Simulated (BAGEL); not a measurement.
**CBr3F (tribromofluoromethane): B3LYP/6-31G(d) (density fitting with cc-pvqz-jkfit, spherical functions)**

What is the energy change on altering one bond length of CBr3F (tribromofluoromethane) at B3LYP/6-31G* (density fitting with cc-pvqz-jkfit, spherical functions)? 

The calculation is run with BAGEL 1.2.2.

## 1. Starting point

CBr3F: 5 atoms, total charge 0, spin state singlet. SMILES: `FC(Br)(Br)Br`. The shape is that of a PBE0-D4/def2-TZVP optimisation.

Bond lengths: F1–C2 1.330 Å, C2–Br3 1.932 Å, C2–Br4 1.932 Å, C2–Br5 1.932 Å. Angles: F1–C2–Br3 108.4°, F1–C2–Br4 108.4°, F1–C2–Br5 108.4°, Br3–C2–Br4 110.5°, Br3–C2–Br5 110.5°, Br4–C2–Br5 110.5°.

## 2. The energy at B3LYP/6-31G(d) (density fitting with cc-pvqz-jkfit, spherical functions)

File input.json:

```json
{ "bagel" : [

{
  "title" : "molecule",
  "basis" : "6-31gs.json",
  "df_basis" : "cc-pvqz-jkfit",
  "angstrom" : true,
  "geometry" : [
    { "atom" : "F", "xyz" : [       1.197260,      -0.778210,       0.079790 ] },
    { "atom" : "C", "xyz" : [       0.083530,      -0.054410,       0.005480 ] },
    { "atom" : "Br", "xyz" : [      -0.973230,      -0.396430,       1.586760 ] },
    { "atom" : "Br", "xyz" : [      -0.882570,      -0.582910,      -1.582330 ] },
    { "atom" : "Br", "xyz" : [       0.575000,       1.811970,      -0.089700 ] }
  ]
},

{ "title" : "ks", "xc_func" : "b3lyp" },

{ "title" : "print", "file" : "orbitals.molden", "orbitals" : true }

]}
```

The basis set 6-31G* is read from a file made from the Basis Set Exchange's data (not shown).

On the command line:

```
$ BAGEL_NUM_THREADS=1 BAGEL input.json > input.out
```

What it wrote:

```text
* using 1 threads per process

  ===============================================================
  ===============================================================

  *** Geometry ***

  { "atom" : "F", "xyz" : [      2.262494,     -1.470604,      0.150781 ] },
  { "atom" : "C", "xyz" : [      0.157849,     -0.102820,      0.010356 ] },
  { "atom" : "Br", "xyz" : [     -1.839138,     -0.749144,      2.998542 ] },
  { "atom" : "Br", "xyz" : [     -1.667816,     -1.101540,     -2.990170 ] },
  { "atom" : "Br", "xyz" : [      1.086593,      3.424127,     -0.169508 ] },

  Number of auxiliary basis functions:      866

  Since a DF basis is specified, we compute 2- and 3-index integrals:
    o Being stored without compression. Storage requirement is 0.107 GB

  Number of basis functions:      124
  Number of electrons      :      120

    * METHOD: MOLECULE                             1.27

  *** Kohn-Sham DFT ***

    * Removing 9667 points whose weight is below 1.00e-10
    * Grid points: 64863

  === Nuclear Repulsion ===
   993.6752539894

       - DIIS with orbital gradients will be used.

  === KS iteration (b3lyp / 6-31gs.json) ===
      0      -7621.64572281          0.13763725           1.10
      1      -7144.82256201          0.59470718           1.08
      2      -7611.41268323          0.17790335           1.08
      3      -7407.84716387          0.39352489           1.08
      4      -7808.47823837          0.25340711           1.12
      5      -7830.71344771          0.18714618           1.08
      6      -7844.90214736          0.10184243           1.08
      7      -7823.27219585          0.12354561           1.09
      8      -7842.18122025          0.08846804           1.09
      9      -7857.26138670          0.03811551           1.09
     10      -7859.36896711          0.01075831           1.09
     11      -7859.42630784          0.01029036           1.13
     12      -7859.52708954          0.00142138           1.09
     13      -7859.52868004          0.00092458           1.09
     14      -7859.52976227          0.00014054           1.11
     15      -7859.52978946          0.00002323           1.08
     16      -7859.52979015          0.00000500           1.09
     17      -7859.52979019          0.00000204           1.11
     18      -7859.52979020          0.00000088           1.09
     19      -7859.52979020          0.00000054           1.11
     20      -7859.52979020          0.00000014           1.10
     21      -7859.52979020          0.00000003           1.10
     22      -7859.52979020          0.00000001           1.10
    * SCF iteration converged.

    * Permanent dipole moment:
           (    0.105004,    -0.067969,     0.007152) a.u.

    * METHOD: KS                                  25.57

    * METHOD: PRINT                                0.04

  ===============================================================
```

Wall time 27 s (1 thread of Arm Neoverse V1, shared host); peak memory 0.64 GiB.

## 3. The distorted shape, same level

File input.json:

```json
{ "bagel" : [

{
  "title" : "molecule",
  "basis" : "6-31gs.json",
  "df_basis" : "cc-pvqz-jkfit",
  "angstrom" : true,
  "geometry" : [
    { "atom" : "F", "xyz" : [    1.970116,   -0.355423,    1.349998 ] },
    { "atom" : "C", "xyz" : [    0.856386,    0.368377,    1.275688 ] },
    { "atom" : "Br", "xyz" : [   -0.200374,    0.026357,    2.856968 ] },
    { "atom" : "Br", "xyz" : [   -0.882570,   -0.582910,   -1.582330 ] },
    { "atom" : "Br", "xyz" : [    1.347856,    2.234757,    1.180508 ] }
  ]
},
{ "title" : "ks", "xc_func" : "b3lyp" },
{ "title" : "print", "file" : "orbitals.molden", "orbitals" : true }

]}
```

The basis set 6-31G* is read from a file made from the Basis Set Exchange's data (not shown).

On the command line:

```
$ BAGEL_NUM_THREADS=1 BAGEL input.json > input.out
```

What it wrote:

```text
* using 1 threads per process

  ===============================================================
  ===============================================================

  *** Geometry ***

  { "atom" : "F", "xyz" : [      3.722980,     -0.671652,      2.551126 ] },
  { "atom" : "C", "xyz" : [      1.618335,      0.696132,      2.410701 ] },
  { "atom" : "Br", "xyz" : [     -0.378652,      0.049808,      5.398887 ] },
  { "atom" : "Br", "xyz" : [     -1.667816,     -1.101540,     -2.990170 ] },
  { "atom" : "Br", "xyz" : [      2.547079,      4.223079,      2.230837 ] },

  Number of auxiliary basis functions:      866

  Since a DF basis is specified, we compute 2- and 3-index integrals:
    o Being stored without compression. Storage requirement is 0.107 GB

  Number of basis functions:      124
  Number of electrons      :      120

    * METHOD: MOLECULE                             1.25

  *** Kohn-Sham DFT ***

    * Removing 8292 points whose weight is below 1.00e-10
    * Grid points: 66238

  === Nuclear Repulsion ===
   824.1718793609

       - DIIS with orbital gradients will be used.

  === KS iteration (b3lyp / 6-31gs.json) ===
      0      -7619.79004752          0.13290024           1.13
      1      -7038.96131656          0.51372109           1.11
      2      -7612.10180603          0.18897853           1.11
      3      -7420.68101676          0.28192668           1.15
      4      -7846.77483100          0.11684026           1.14
      5      -7674.98149725          0.13697521           1.15
      6      -7856.46081176          0.04198259           1.14
      7      -7854.32551928          0.06506510           1.13
      8      -7858.72275611          0.01573296           1.15
      9      -7859.17029566          0.00900246           1.13
     10      -7859.14096296          0.01112544           1.13
     11      -7859.37280998          0.00378505           1.11
     12      -7859.31259618          0.00592065           1.15
     13      -7859.41361643          0.00267679           1.16
     14      -7859.40993617          0.00277005           1.22
     15      -7859.41019984          0.00276303           1.24
     16      -7859.40725279          0.00281941           1.15
     17      -7859.42527427          0.00154273           1.15
     18      -7859.43122203          0.00018535           1.13
     19      -7859.43129643          0.00006118           1.15
     20      -7859.43130551          0.00001768           1.16
     21      -7859.43130595          0.00000474           1.16
     22      -7859.43130594          0.00000371           1.17
     23      -7859.43130599          0.00000126           1.15
     24      -7859.43130600          0.00000085           1.16
     25      -7859.43130600          0.00000037           1.21
     26      -7859.43130600          0.00000026           1.16
     27      -7859.43130600          0.00000011           1.16
     28      -7859.43130600          0.00000024           1.13
     29      -7859.43130600          0.00000017           1.14
     30      -7859.43130600          0.00000006           1.14
     31      -7859.43130600          0.00000002           1.15
     32      -7859.43130600          0.00000001           1.15
    * SCF iteration converged.

    * Permanent dipole moment:
           (   -0.766316,    -0.772876,    -1.725661) a.u.

    * METHOD: KS                                  38.39

    * METHOD: PRINT                                0.04

  ===============================================================
```

Wall time 40 s (1 thread of Arm Neoverse V1, shared host); peak memory 0.64 GiB.

## 4. Outcome

At B3LYP/6-31G* (density fitting with cc-pvqz-jkfit, spherical functions):

| quantity | value |
| --- | --- |
| first shape: total energy | -7859.52979 Eh |
| first shape: dipole moment | 0.32 D |
| first shape: HOMO energy | -7.96 eV |
| first shape: LUMO energy | -2.44 eV |
| first shape: HOMO–LUMO gap | 5.52 eV |
| distorted shape: total energy | -7859.43131 Eh |
| distorted shape: dipole moment | 5.19 D |
| distorted shape: HOMO energy | -7.20 eV |
| distorted shape: LUMO energy | -5.91 eV |
| distorted shape: HOMO–LUMO gap | 1.28 eV |
| energy change with the C2–Br4 bond stretched from 1.932 to 3.478 Å | 2.680 eV |

In words: One bond (distorted shape) is far stretched, which a spin-restricted single reference describes badly; a broken-symmetry solution may lie lower. With the C2–Br4 bond stretched from 1.932 to 3.478 Å the energy rises by 2.68 eV (62 kcal/mol). The first shape isn't relaxed at this level, so the change isn't measured from a minimum. A restricted reference can't describe the breaking bond well at this length.
